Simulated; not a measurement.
# SrZrO3: how the settings move a single-point run

Question: which choices in the input matter for SrZrO3?

Program: an electronic-structure code. Level of theory: reference: DFT, HSE06, plane waves, PAW. These are calculated values, not measurements.

1 further run of the same task is left out (for a known fault of the program).

### Step 1. Starting point

Symmetry: Pm-3m, No. 221, cubic system. Conventional cell: a = 4.148 Å, b = 4.148 Å, c = 4.148 Å, α = 90.00°, β = 90.00°, γ = 90.00°. Around Sr (site symmetry m-3m) lie 12 O at 2.93 Å. Zr (site symmetry m-3m) has 6 O at 2.07 Å as nearest neighbours. Around O (site symmetry 4/mmm) lie 2 Zr at 2.07 Å and 4 Sr at 2.93 Å.

Coordinates:

```cif
data_structure
_symmetry_space_group_name_H-M 'Pm-3m'
_symmetry_Int_Tables_number 221
_cell_length_a 4.1477
_cell_length_b 4.1477
_cell_length_c 4.1477
_cell_angle_alpha 90.000
_cell_angle_beta 90.000
_cell_angle_gamma 90.000
_cell_volume 71.35
loop_
_atom_site_label
_atom_site_type_symbol
_atom_site_symmetry_multiplicity
_atom_site_Wyckoff_symbol
_atom_site_fract_x
_atom_site_fract_y
_atom_site_fract_z
_atom_site_occupancy
Sr1 Sr 1 a 0.00000 0.00000 0.00000 1
Zr1 Zr 1 b 0.50000 0.50000 0.50000 1
O1 O 3 c 0.50000 0.50000 0.00000 1
```

### Step 2. Reference

input.yaml

```yaml
crystal:
  lattice:
    - [4.1476701619, 0.0, 0.0]
    - [0.0, 4.1476701619, 0.0]
    - [0.0, 0.0, 4.1476701619]
  atoms:
    - { symbol: Sr, position: [0.0, 0.0, 0.0] }
    - { symbol: Zr, position: [0.5, 0.5, 0.5] }
    - { symbol: O, position: [0.5, 0.5, 0.0] }
    - { symbol: O, position: [0.5, 0.0, 0.5] }
    - { symbol: O, position: [0.0, 0.5, 0.5] }
kpoints:
  mp_grid: { grid: [4, 4, 4] }
hamiltonian:
  xc: hse06
scf:
  occupations: { method: fixed }
  n_extra_bands: 5
output:
  forces: true
  stress: true
  eigenvalues: true
  write_density: true
  write_potential: true
  elf: true
  volumetric_format: npy
```

On the command line:

```bash
$ dft run input.yaml --threads 4 --pin off --max-ram 4608MiB --backend cpu --events-out ev --progress --plain --runs-dir out
```

The program printed (excerpt; [...] marks lines left out):

```text
Warning: output.stress: scf.convergence.dr2_threshold = 1e-7 eV (the SCF's general default) is looser than the 5e-10 eV advised for a printed stress (1e-10 eV for each atom of the cell: 5). What an SCF threshold leaves in a stress goes as its square root, and in the free energy as the [...]
Warning: output.stress: scf.exx.energy_threshold = 1e-6 eV is looser than the 5e-8 eV advised for a stress under a hybrid functional (1e-8 eV for each atom of the cell: 5). Every SCF of the exchange loop can meet its threshold on dr2 while the loop round them stops early: no threshold on [...]
Warning: RAYON_NUM_THREADS=4 ignored (pool sized by the plan → 4); use --threads N
scf.n_extra_bands = 5 over 20 filled bands (N_el = 40.0): the run solves 25 bands
[...]
Pseudopotentials: kind: paw
Pseudopotential: Sr, paw, valence charge 10, recommended cutoff 420 eV (normal), Sr.paw
Pseudopotential: Zr, paw, valence charge 12, recommended cutoff 420 eV (normal), Zr.paw
Pseudopotential: O, paw, valence charge 6, recommended cutoff 420 eV (normal), O.paw
Functional definition: HSE06
[...]
davidson cushion auto → on  (no smearing: the cushion is to keep the highest requested band from converging to the state above it; pin scf.eigensolver.cushion to override)
Crystal: 5 atoms, lattice volume = 71.353 Å³
Basis set: ecut = 420 eV, 1365 PW (Γ), exchange–correlation on 60×60×60 points (8 copies of the dense FFT grid, shifted against one another)
Bands: 25, of which v1, the nominal top of the filled ones, is band 20 counted from 1 (19 counted from 0)
Symmetry: 48 space group operations
Space group: Pm-3m (ITA 221), of the structure as read, at distance tolerance 4.1e-5 Å
k-points: 10 of 64
[...]
SCF iter   1: F=—  HF=-9439.138794 eV  |F-HF|=—  |Δ(HF+E_count)|=         —  Δρ=1.23e-3  dr2=5.92e-4  ethr=1.77e-3  ⟨swp⟩=2.0  Hψ=1763  notcnv=0
[...]
SCF 1 stopped early in 2 iterations: F = -9439.139289 eV  dr2 = 8.56e-5
[...]
Frozen-core exchange: fock
[...]
SCF 2 stopped early in 7 iterations: F = -9443.684408 eV  dr2 = 6.65e-6
hybrid outer 1: dexx = +2.065e-2 eV, tail = 2.89e-5 eV
[...]
Frozen-core exchange: fock
[...]
SCF iter   4: F=-9443.684273 eV  HF=-9443.684273 eV  |F-HF|=4.24e-9  |Δ(HF+E_count)|=   2.21e-8  Δρ=3.32e-6  dr2=5.66e-9  ethr=7.23e-11  ⟨swp⟩=4.0  Hψ=784  notcnv=0
[...]
hybrid outer 2: dexx = +8.069e-7 eV, tail = 1.85e-8 eV, Δε = 1.54e-3 eV (about 4.18e-5 eV left of the loop's levels)
the search or the solves at the SCF's close seem to have found levels that the self-consistency loop had missed (the run counts 2). By its estimate they hold under 1e-12 electrons; where the run keeps them, the occupations were computed again with them
hybrid SCF converged: 2 outer / 11 inner (+2 warm-up), last move |dexx| = 8.07e-7 eV, tail = 1.85e-8 eV
Stability not checked: this state was not tested for a lower state beside it, because the functional holds exact exchange (a hybrid, or Hartree-Fock), whose exchange loop this test does not read (fock_operator; see scf.lower_state_search)
Free energy (F): -9443.684273 eV
Frozen-core exchange: fock
[...]
E sigma→0 (E₀):  -9443.684273 eV
Fermi energy:    8.017739 eV
[...]
--- Forces (eV/Å), atoms counted from 1 ---
  atom   1  Sr    -0.00000000    -0.00000000    -0.00000000
  atom   2  Zr     0.00000000    -0.00000000     0.00000000
  atom   3  O      0.00000000    -0.00000000    -0.00000000
  atom   4  O     -0.00000000    -0.00000000     0.00000000
  atom   5  O      0.00000000     0.00000000     0.00000000
[...]
--- Stress (GPa, compression-positive) ---
       -1.258440      -0.000000       0.000000
        0.000000      -1.258440      -0.000000
        0.000000       0.000000      -1.258440
  P = ⅓ Tr σ = -1.2584 GPa (-12.584 kbar)
--- Band table (eV; the first three rows and the last of 10) ---
[... band rows left out ...]
[...]
```

It took 20 s on 4 threads of Arm Neoverse N1, shared host; peak memory 1.1 GiB.

### Step 3. Variant: xc pbesol, accuracy low

Changes to input.yaml since step 2:

```diff
@@ -14,3 +14,3 @@
 hamiltonian:
-  xc: hse06
+  xc: pbesol
 scf:
@@ -22,5 +22,2 @@
   eigenvalues: true
-  write_density: true
-  write_potential: true
-  elf: true
-  volumetric_format: npy
+accuracy: low
```

On the command line:

```bash
$ dft run input.yaml --threads 4 --pin off --max-ram 4608MiB --backend cpu --events-out ev --progress --plain --runs-dir out
```

The program printed (excerpt; [...] marks lines left out):

```text
Warning: RAYON_NUM_THREADS=4 ignored (pool sized by the plan → 4); use --threads N
scf.n_extra_bands = 5 over 20 filled bands (N_el = 40.0): the run solves 25 bands
[...]
Pseudopotentials: kind: paw
Pseudopotential: Sr, paw, valence charge 10, recommended cutoff 420 eV (normal), Sr.paw
Pseudopotential: Zr, paw, valence charge 12, recommended cutoff 420 eV (normal), Zr.paw
Pseudopotential: O, paw, valence charge 6, recommended cutoff 420 eV (normal), O.paw
Functional definition: PBEsol
[...]
Crystal: 5 atoms, lattice volume = 71.353 Å³
Basis set: ecut = 420 eV, 1365 PW (Γ), exchange–correlation on 60×60×60 points (8 copies of the dense FFT grid, shifted against one another)
Bands: 25, of which v1, the nominal top of the filled ones, is band 20 counted from 1 (19 counted from 0)
Symmetry: 48 space group operations
Space group: Pm-3m (ITA 221), of the structure as read, at distance tolerance 4.1e-5 Å
[...]
SCF iter   6: F=-9312.289030 eV  HF=-9312.289030 eV  |F-HF|=3.55e-8  |Δ(HF+E_count)|=   5.69e-7  Δρ=8.41e-6  dr2=5.13e-8  ethr=2.50e-10  ⟨swp⟩=12.7  Hψ=1565  notcnv=0
[...]
SCF converged after 6 iterations
Free energy (F): -9312.289030 eV
[...]
E sigma→0 (E₀):  -9312.289030 eV
Fermi energy:    8.889415 eV
[...]
--- Forces (eV/Å), atoms counted from 1 ---
  atom   1  Sr    -0.00000000     0.00000000     0.00000000
  atom   2  Zr     0.00000000     0.00000000     0.00000000
  atom   3  O      0.00000000    -0.00000000     0.00000000
  atom   4  O      0.00000000    -0.00000000     0.00000000
  atom   5  O      0.00000000    -0.00000000     0.00000000
[...]
--- Stress (GPa, compression-positive) ---
       -2.028551       0.000000      -0.000000
        0.000000      -2.028551       0.000000
       -0.000000       0.000000      -2.028551
  P = ⅓ Tr σ = -2.0286 GPa (-20.286 kbar)
--- Band table (eV; the first three rows and the last of 10) ---
[... band rows left out ...]
[...]
```

Wall time 1.1 s (4 threads of Arm Neoverse N1, shared host); peak memory 0.35 GiB.

After a change of functional the difference of the totals has no physical meaning; the pressure goes from -1.3 to -2.0 GPa and the gap on the mesh goes from 4.86 to 3.27 eV. At this fixed cell a lower pressure means that this functional prefers a smaller volume than the reference.

### Step 4. Variant: xc pbesol

Changes to input.yaml since step 2:

```diff
@@ -14,3 +14,3 @@
 hamiltonian:
-  xc: hse06
+  xc: pbesol
 scf:
@@ -22,5 +22 @@
   eigenvalues: true
-  write_density: true
-  write_potential: true
-  elf: true
-  volumetric_format: npy
```

On the command line:

```bash
$ dft run input.yaml --threads 4 --pin off --max-ram 4608MiB --backend cpu --events-out ev --progress --plain --runs-dir out
```

The program printed (excerpt; [...] marks lines left out):

```text
Warning: RAYON_NUM_THREADS=4 ignored (pool sized by the plan → 4); use --threads N
scf.n_extra_bands = 5 over 20 filled bands (N_el = 40.0): the run solves 25 bands
[...]
Pseudopotentials: kind: paw
Pseudopotential: Sr, paw, valence charge 10, recommended cutoff 420 eV (normal), Sr.paw
Pseudopotential: Zr, paw, valence charge 12, recommended cutoff 420 eV (normal), Zr.paw
Pseudopotential: O, paw, valence charge 6, recommended cutoff 420 eV (normal), O.paw
Functional definition: PBEsol
[...]
Crystal: 5 atoms, lattice volume = 71.353 Å³
Basis set: ecut = 420 eV, 1365 PW (Γ), exchange–correlation on 60×60×60 points (8 copies of the dense FFT grid, shifted against one another)
Bands: 25, of which v1, the nominal top of the filled ones, is band 20 counted from 1 (19 counted from 0)
Symmetry: 48 space group operations
Space group: Pm-3m (ITA 221), of the structure as read, at distance tolerance 4.1e-5 Å
[...]
SCF iter   6: F=-9312.289030 eV  HF=-9312.289030 eV  |F-HF|=3.55e-8  |Δ(HF+E_count)|=   5.69e-7  Δρ=8.41e-6  dr2=5.13e-8  ethr=2.50e-10  ⟨swp⟩=12.7  Hψ=1565  notcnv=0
[...]
SCF converged after 6 iterations
Free energy (F): -9312.289030 eV
[...]
E sigma→0 (E₀):  -9312.289030 eV
Fermi energy:    8.889415 eV
[...]
--- Forces (eV/Å), atoms counted from 1 ---
  atom   1  Sr    -0.00000000     0.00000000     0.00000000
  atom   2  Zr     0.00000000     0.00000000     0.00000000
  atom   3  O      0.00000000    -0.00000000     0.00000000
  atom   4  O      0.00000000    -0.00000000     0.00000000
  atom   5  O      0.00000000    -0.00000000     0.00000000
[...]
--- Stress (GPa, compression-positive) ---
       -2.028551       0.000000      -0.000000
        0.000000      -2.028551       0.000000
       -0.000000       0.000000      -2.028551
  P = ⅓ Tr σ = -2.0286 GPa (-20.286 kbar)
--- Band table (eV; the first three rows and the last of 10) ---
[... band rows left out ...]
[...]
```

Run time: 1 s. Hardware: 4 threads of Arm Neoverse N1, shared host; peak memory 0.34 GiB.

After a change of functional the difference of the totals has no physical meaning; the pressure goes from -1.3 to -2.0 GPa and the gap on the mesh goes from 4.86 to 3.27 eV. At this fixed cell a lower pressure means that this functional prefers a smaller volume than the reference.

### Step 5. Changing settings: q_mesh [2, 2, 2]

Changes to input.yaml since step 2:

```diff
@@ -18,2 +18,3 @@
   n_extra_bands: 5
+  exx: { q_mesh: [2, 2, 2] }
 output:
@@ -22,5 +23 @@
   eigenvalues: true
-  write_density: true
-  write_potential: true
-  elf: true
-  volumetric_format: npy
```

On the command line:

```bash
$ dft run input.yaml --threads 4 --pin off --max-ram 4608MiB --backend cpu --events-out ev --progress --plain --runs-dir out
```

The program printed (excerpt; [...] marks lines left out):

```text
Warning: scf.exx.q_mesh [2, 2, 2] is not taken up, since a mesh coarser than the k-mesh can give wrong forces and states. The exchange is summed over the k-mesh [4, 4, 4], as with the key left out
Warning: output.stress: scf.convergence.dr2_threshold = 1e-7 eV (the SCF's general default) is looser than the 5e-10 eV advised for a printed stress (1e-10 eV for each atom of the cell: 5). What an SCF threshold leaves in a stress goes as its square root, and in the free energy as the [...]
Warning: output.stress: scf.exx.energy_threshold = 1e-6 eV is looser than the 5e-8 eV advised for a stress under a hybrid functional (1e-8 eV for each atom of the cell: 5). Every SCF of the exchange loop can meet its threshold on dr2 while the loop round them stops early: no threshold on [...]
Warning: RAYON_NUM_THREADS=4 ignored (pool sized by the plan → 4); use --threads N
scf.n_extra_bands = 5 over 20 filled bands (N_el = 40.0): the run solves 25 bands
[...]
Pseudopotentials: kind: paw
Pseudopotential: Sr, paw, valence charge 10, recommended cutoff 420 eV (normal), Sr.paw
Pseudopotential: Zr, paw, valence charge 12, recommended cutoff 420 eV (normal), Zr.paw
Pseudopotential: O, paw, valence charge 6, recommended cutoff 420 eV (normal), O.paw
Functional definition: HSE06
[...]
hybrid outer 2: dexx = +8.069e-7 eV, tail = 1.85e-8 eV, Δε = 1.54e-3 eV (about 4.18e-5 eV left of the loop's levels)
the search or the solves at the SCF's close seem to have found levels that the self-consistency loop had missed (the run counts 2). By its estimate they hold under 1e-12 electrons; where the run keeps them, the occupations were computed again with them
hybrid SCF converged: 2 outer / 11 inner (+2 warm-up), last move |dexx| = 8.07e-7 eV, tail = 1.85e-8 eV
Stability not checked: this state was not tested for a lower state beside it, because the functional holds exact exchange (a hybrid, or Hartree-Fock), whose exchange loop this test does not read (fock_operator; see scf.lower_state_search)
Free energy (F): -9443.684273 eV
Frozen-core exchange: fock
[...]
E sigma→0 (E₀):  -9443.684273 eV
Fermi energy:    8.017739 eV
[...]
--- Forces (eV/Å), atoms counted from 1 ---
  atom   1  Sr    -0.00000000    -0.00000000    -0.00000000
  atom   2  Zr     0.00000000    -0.00000000     0.00000000
  atom   3  O      0.00000000    -0.00000000    -0.00000000
  atom   4  O     -0.00000000    -0.00000000     0.00000000
  atom   5  O      0.00000000     0.00000000     0.00000000
[...]
--- Stress (GPa, compression-positive) ---
       -1.258440      -0.000000       0.000000
        0.000000      -1.258440      -0.000000
        0.000000       0.000000      -1.258440
  P = ⅓ Tr σ = -1.2584 GPa (-12.584 kbar)
--- Band table (eV; the first three rows and the last of 10) ---
[... band rows left out ...]
[...]
```

Wall time 20 s (4 threads of Arm Neoverse N1, shared host); peak memory 1.1 GiB.

The log says that the typed q mesh is not taken up, so this run repeats the reference.

### Step 6. Variant: occupations.method fermi_dirac, occupations.width 0.05

Changes to input.yaml since step 2:

```diff
@@ -16,3 +16,3 @@
 scf:
-  occupations: { method: fixed }
+  occupations: { method: fermi_dirac, width: 0.05 }
   n_extra_bands: 5
@@ -22,5 +22 @@
   eigenvalues: true
-  write_density: true
-  write_potential: true
-  elf: true
-  volumetric_format: npy
```

On the command line:

```bash
$ dft run input.yaml --threads 4 --pin off --max-ram 4608MiB --backend cpu --events-out ev --progress --plain --runs-dir out
```

The program printed (excerpt; [...] marks lines left out):

```text
Warning: output.stress: scf.convergence.dr2_threshold = 1e-7 eV (the SCF's general default) is looser than the 5e-10 eV advised for a printed stress (1e-10 eV for each atom of the cell: 5). What an SCF threshold leaves in a stress goes as its square root, and in the free energy as the [...]
Warning: output.stress: scf.exx.energy_threshold = 1e-6 eV is looser than the 5e-8 eV advised for a stress under a hybrid functional (1e-8 eV for each atom of the cell: 5). Every SCF of the exchange loop can meet its threshold on dr2 while the loop round them stops early: no threshold on [...]
Warning: RAYON_NUM_THREADS=4 ignored (pool sized by the plan → 4); use --threads N
scf.n_extra_bands = 5 over 20 filled bands (N_el = 40.0): the run solves 25 bands
[...]
Pseudopotentials: kind: paw
Pseudopotential: Sr, paw, valence charge 10, recommended cutoff 420 eV (normal), Sr.paw
Pseudopotential: Zr, paw, valence charge 12, recommended cutoff 420 eV (normal), Zr.paw
Pseudopotential: O, paw, valence charge 6, recommended cutoff 420 eV (normal), O.paw
Functional definition: HSE06
[...]
Crystal: 5 atoms, lattice volume = 71.353 Å³
[...]
SCF iter   4: F=-9443.684273 eV  HF=-9443.684273 eV  |F-HF|=4.53e-9  |Δ(HF+E_count)|=   4.74e-8  Δρ=2.95e-6  dr2=5.68e-9  ethr=3.19e-10  ⟨swp⟩=3.9  Hψ=600  notcnv=0
[...]
hybrid outer 2: dexx = +9.732e-7 eV, tail = 1.84e-8 eV, Δε = 9.36e-4 eV (about 2.37e-5 eV left of the loop's levels)
hybrid SCF converged: 2 outer / 11 inner (+2 warm-up), last move |dexx| = 9.73e-7 eV, tail = 1.84e-8 eV
Stability not checked: this state was not tested for a lower state beside it, because the functional holds exact exchange (a hybrid, or Hartree-Fock), whose exchange loop this test does not read (fock_operator; see scf.lower_state_search)
Free energy (F): -9443.684273 eV
Frozen-core exchange: fock
[...]
E sigma→0 (E₀):  -9443.684273 eV
Fermi energy:    10.468032 eV
[...]
--- Forces (eV/Å), atoms counted from 1 ---
  atom   1  Sr    -0.00000000     0.00000000     0.00000000
  atom   2  Zr     0.00000000    -0.00000000     0.00000000
  atom   3  O      0.00000000     0.00000000    -0.00000000
  atom   4  O      0.00000000    -0.00000000     0.00000000
  atom   5  O      0.00000000     0.00000000     0.00000000
[...]
--- Stress (GPa, compression-positive) ---
       -1.258655       0.000000       0.000000
       -0.000000      -1.258655       0.000000
        0.000000       0.000000      -1.258655
  P = ⅓ Tr σ = -1.2587 GPa (-12.587 kbar)
--- Band table (eV; the first three rows and the last of 10) ---
[... band rows left out ...]
[...]
```

It took 20 s on 4 threads of Arm Neoverse N1, shared host; peak memory 1.1 GiB.

The changed input (smearing) leaves the energy the same to the digits printed.

### Step 7. All runs together

| run | ending | energy change | pressure (GPa) | gap (eV) | force (eV/Å) | cycles | time |
| --- | --- | --- | --- | --- | --- | --- | --- |
| reference | converged | 0 | -1.3 | 4.86 | 0.00 | 13 | 20 s |
| 1: xc pbesol, accuracy low | converged | not comparable | -2.0 | 3.27 | 0.00 | 6 | 1.1 s |
| 2: xc pbesol | converged | not comparable | -2.0 | 3.27 | 0.00 | 6 | 1 s |
| 3: q_mesh [2, 2, 2] | converged | - | -1.3 | 4.86 | 0.00 | 13 | 20 s |
| 4: occupations.method fermi_dirac, occupations.width 0.05 | converged | 0.0 meV/atom (σ→0) | -1.3 | 4.86 | 0.00 | 13 | 20 s |

Times don't compare one to one where runs were asked for different outputs or read a saved state (see the inputs); cycles may leave out searches for a lower state.

Residual by cycle in the longest SCF loop of each run; runs are numbered as in the table. The quantity is the density residual dr2, in eV.

| cycle | reference | run 1 | run 2 | run 3 | run 4 |
| --- | --- | --- | --- | --- | --- |
| 1 | 0.128 | 0.152 | 0.152 | 0.128 | 0.122 |
| 2 | 0.027 | 0.00996 | 0.00996 | 0.027 | 0.0254 |
| 3 | 0.00447 | 6.9e-4 | 6.9e-4 | 0.00447 | 0.00459 |
| 4 | 8.9e-4 | 1.1e-5 | 1.1e-5 | 8.9e-4 | 8.4e-4 |
| 5 | 2.6e-4 | 9.9e-7 | 9.9e-7 | 2.6e-4 | 2.4e-4 |
| 6 | 9.2e-4 | 5.1e-8 | 5.1e-8 | 9.2e-4 | 8.1e-4 |
| 7 | 6.6e-6 | - | - | 6.6e-6 | 7.6e-6 |

What this shows: «occupations.method fermi_dirac, occupations.width 0.05» leaves the energy as it was. 
